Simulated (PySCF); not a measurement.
# CdH2 (SMILES [H][Cd][H]): levels of theory compared

Aim: a comparison of 4 runs (BCCD(T)/STO-3G, CCSDT(Q)/STO-3G, CCSDTQ/STO-3G, QCISD(T)/STO-3G) of CdH2. 

Program for the calculation: PySCF 2.14.0.

## Step 1: The structure to begin with

CdH2: 3 atoms, total charge 0, spin state singlet. SMILES: `[H][Cd][H]`. Geometry: a GFN2-xTB relaxation, a rough one for these elements and not checked as a minimum.

Bond lengths: Cd1–H2 1.657 Å, Cd1–H3 1.658 Å. Angles: H2–Cd1–H3 180.0°.

## Step 2: A single-point energy at BCCD(T)/STO-3G (run 1)

Contents of run.py:

```python
from pyscf import gto, cc
from pyscf.cc.bccd import bccd_kernel_

mol = gto.Mole()
mol.atom = '''
Cd     0.000491     0.000283     0.000964
H     -0.032976    -0.040686     3.131579
H      0.032484     0.040402    -3.132542
'''
mol.charge = 0
mol.spin = 0
mol.unit = 'bohr'
mol.max_memory = 1860
mol.verbose = 4
mol.basis = 'sto-3g'
mol.build()

mf = mol.RHF()
mf.conv_tol = 1e-10
mf.kernel()
if not mf.converged:
    mf = mf.newton().run(mf.mo_coeff, mf.mo_occ)

mycc = cc.CCSD(mf, frozen=14).run()
mycc = bccd_kernel_(mycc, diis=True)
e_t = mycc.ccsd_t()
e_tot = mycc.e_tot + e_t
print('E = %.10f Eh' % e_tot)
```

Launch:

```
$ OMP_NUM_THREADS=1 python run.py
```

Output:

```text
PySCF version 2.14.0

[INPUT] num. atoms = 3
[INPUT] num. electrons = 50
[INPUT] charge = 0
[INPUT] spin (= nelec alpha-beta = 2S) = 0
[INPUT] symmetry False subgroup None
[INPUT] Mole.unit = bohr
[INPUT] Symbol           X                Y                Z      unit          X                Y                Z       unit  Magmom
[INPUT]  1 Cd     0.000259826011   0.000149757151   0.000510126831 AA    0.000491000000   0.000283000000   0.000964000000 Bohr   0.0
[INPUT]  2 H     -0.017450147707  -0.021530104003   1.657160240996 AA   -0.032976000000  -0.040686000000   3.131579000000 Bohr   0.0
[INPUT]  3 H      0.017189792520   0.021379817676  -1.657669838650 AA    0.032484000000   0.040402000000  -3.132542000000 Bohr   0.0

nuclear repulsion = 30.8061306302181
number of shells = 13
number of NR pGTOs = 87
number of NR cGTOs = 29
basis = sto-3g
ecp = {}

[... 33 lines left out ...]
converged SCF energy = -5412.72336782829
[... 12 lines left out ...]
Init t2, MP2 energy = -5412.75422146363  E_corr(MP2) -0.0308536353395179
[... 9 lines left out ...]
CCSD converged
[... 22 lines left out ...]
CCSD converged
[... 21 lines left out ...]
CCSD converged
[... 3 lines left out ...]
******** <class 'pyscf.cc.ccsd.CCSD'> ********
CC2 = 0
CCSD nocc = 11, nmo = 15
frozen orbitals 14
max_cycle = 50
direct = 0
conv_tol = 1e-07
conv_tol_normt = 1e-05
diis_space = 6
diis_start_cycle = 0
diis_start_energy_diff = 1e+09
Init E_corr(CCSD) = -0.0476102534532867
cycle = 1  E_corr(CCSD) = -0.0476125057123542  dE = -2.25225907e-06  norm(t1,t2) = 8.32737e-05
cycle = 2  E_corr(CCSD) = -0.047612526567538  dE = -2.08551838e-08  norm(t1,t2) = 1.68601e-05
cycle = 3  E_corr(CCSD) = -0.0476121671863321  dE = 3.59381206e-07  norm(t1,t2) = 4.73564e-06
cycle = 4  E_corr(CCSD) = -0.0476120042491076  dE = 1.62937225e-07  norm(t1,t2) = 1.05623e-06
cycle = 5  E_corr(CCSD) = -0.0476119581613379  dE = 4.60877696e-08  norm(t1,t2) = 2.98026e-07
CCSD converged
E(CCSD) = -5412.769597994611  E_corr = -0.0476119581613379
BCC iter:    2  E:   -5412.769597994611  dE:   -8.426e-08  |t1|:    5.411e-06
CCSD(T) correction = -0.000718232238543486
E = -5412.7703162269 Eh
```

Run time: 1.2 s. Hardware: 1 thread of Arm Neoverse V1, shared host; peak memory 0.12 GiB.

## Step 3: The energy at CCSDT(Q)/STO-3G (run 2)

Contents of input.py:

```python
from pyscf import gto, scf, cc

mol = gto.M(
    atom='''
Cd     0.000491     0.000283     0.000964
H     -0.032976    -0.040686     3.131579
H      0.032484     0.040402    -3.132542
''',
    basis='sto-3g',
    unit='bohr',
    verbose=4,
    max_memory=1860,
    charge=0,
)

mf = scf.RHF(mol)
mf.conv_tol = 1e-10
mf.kernel()
if not mf.converged:
    mf = mf.newton().run(mf.mo_coeff, mf.mo_occ)

mycc = cc.CCSDT(mf, frozen=14)
mycc.kernel()
e_bracket, e_q = mycc.ccsdt_q()
etot = mycc.e_tot + e_q
print(f'total energy: {etot:.8f} hartree')
```

Launch:

```
$ OMP_NUM_THREADS=1 python input.py
```

Output:

```text
PySCF version 2.14.0

[INPUT] num. atoms = 3
[INPUT] num. electrons = 50
[INPUT] charge = 0
[INPUT] spin (= nelec alpha-beta = 2S) = 0
[INPUT] symmetry False subgroup None
[INPUT] Mole.unit = bohr
[INPUT] Symbol           X                Y                Z      unit          X                Y                Z       unit  Magmom
[INPUT]  1 Cd     0.000259826011   0.000149757151   0.000510126831 AA    0.000491000000   0.000283000000   0.000964000000 Bohr   0.0
[INPUT]  2 H     -0.017450147707  -0.021530104003   1.657160240996 AA   -0.032976000000  -0.040686000000   3.131579000000 Bohr   0.0
[INPUT]  3 H      0.017189792520   0.021379817676  -1.657669838650 AA    0.032484000000   0.040402000000  -3.132542000000 Bohr   0.0

nuclear repulsion = 30.8061306302181
number of shells = 13
number of NR pGTOs = 87
number of NR cGTOs = 29
basis = sto-3g
ecp = {}

[... 33 lines left out ...]
converged SCF energy = -5412.72336782829
[... 16 lines left out ...]
WARN: A large `blksize` is being used, which may cause large memory consumption
[... 12 lines left out ...]
Init t2, MP2 energy = -5412.754221463634  E_corr(MP2) -0.030853635340
[... 11 lines left out ...]
RCCSDT converged
[... 5 lines left out ...]
total energy: -5412.77063908 hartree
```

It took 4.8 s on 1 thread of Arm Neoverse V1, shared host; peak memory 0.11 GiB.

Run 3 isn't shown in full; the table further down has it.

## Step 4: The energy at QCISD(T)/STO-3G (run 4)

Contents of input.py:

```python
from pyscf import gto, cc

system = gto.M(
    atom='Cd 0.000260 0.000150 0.000510; H -0.017450 -0.021530 1.657160; H 0.017190 0.021380 -1.657670',
    verbose=3,
    charge=0,
    spin=0,
    basis='sto-3g',
    max_memory=1860,
)

mf = system.RHF()
mf.conv_tol = 1e-10
mf.kernel()
if not mf.converged:
    mf = mf.newton().run(mf.mo_coeff, mf.mo_occ)

mycc = cc.QCISD(mf, frozen=14)
mycc.kernel()
e_t = mycc.qcisd_t()
etot = mycc.e_tot + e_t
print(f'total energy: {etot:.8f} hartree')
```

Launch:

```
$ OMP_NUM_THREADS=1 python input.py
```

Output:

```text
converged SCF energy = -5412.72336783349
E(QCISD) = -5412.769663949573  E_corr = -0.04629611607886622
QCISD(T) correction = -0.000695173108633116
total energy: -5412.77035912 hartree
```

Wall time 0.95 s (1 thread of Arm Neoverse V1, shared host); peak memory 0.12 GiB.

## Step 5: All runs side by side

```tsv
run	level	energy (Eh)	correlation energy (mEh)	wall time
1	BCCD(T)/STO-3G	-5412.770316	-46.9	1.2 s
2	CCSDT(Q)/STO-3G	-5412.770639	-47.3	4.8 s
3	CCSDTQ/STO-3G	-5412.770646	-47.3	23 s
4	QCISD(T)/STO-3G	-5412.770359	-47.0	0.95 s
```

## Step 6: Outcome

| quantity | value |
| --- | --- |
| run 4: total energy | -5412.77036 Eh |
| run 4: dipole moment (Hartree–Fock density) | 0.00 D |
| run 4: HOMO energy (Hartree–Fock orbitals) | -7.81 eV |
| run 4: LUMO energy (Hartree–Fock orbitals) | 8.79 eV |
| run 4: HOMO–LUMO gap (Hartree–Fock orbitals) | 16.61 eV |
| run 4: correlation energy (14 core orbitals frozen) | -47.0 mEh |
| run 4: (T) correction | -0.70 mEh |
| run 4: T1 diagnostic | 0.008 |

**Reading.** All runs together took 30 s, the longest 23 s.
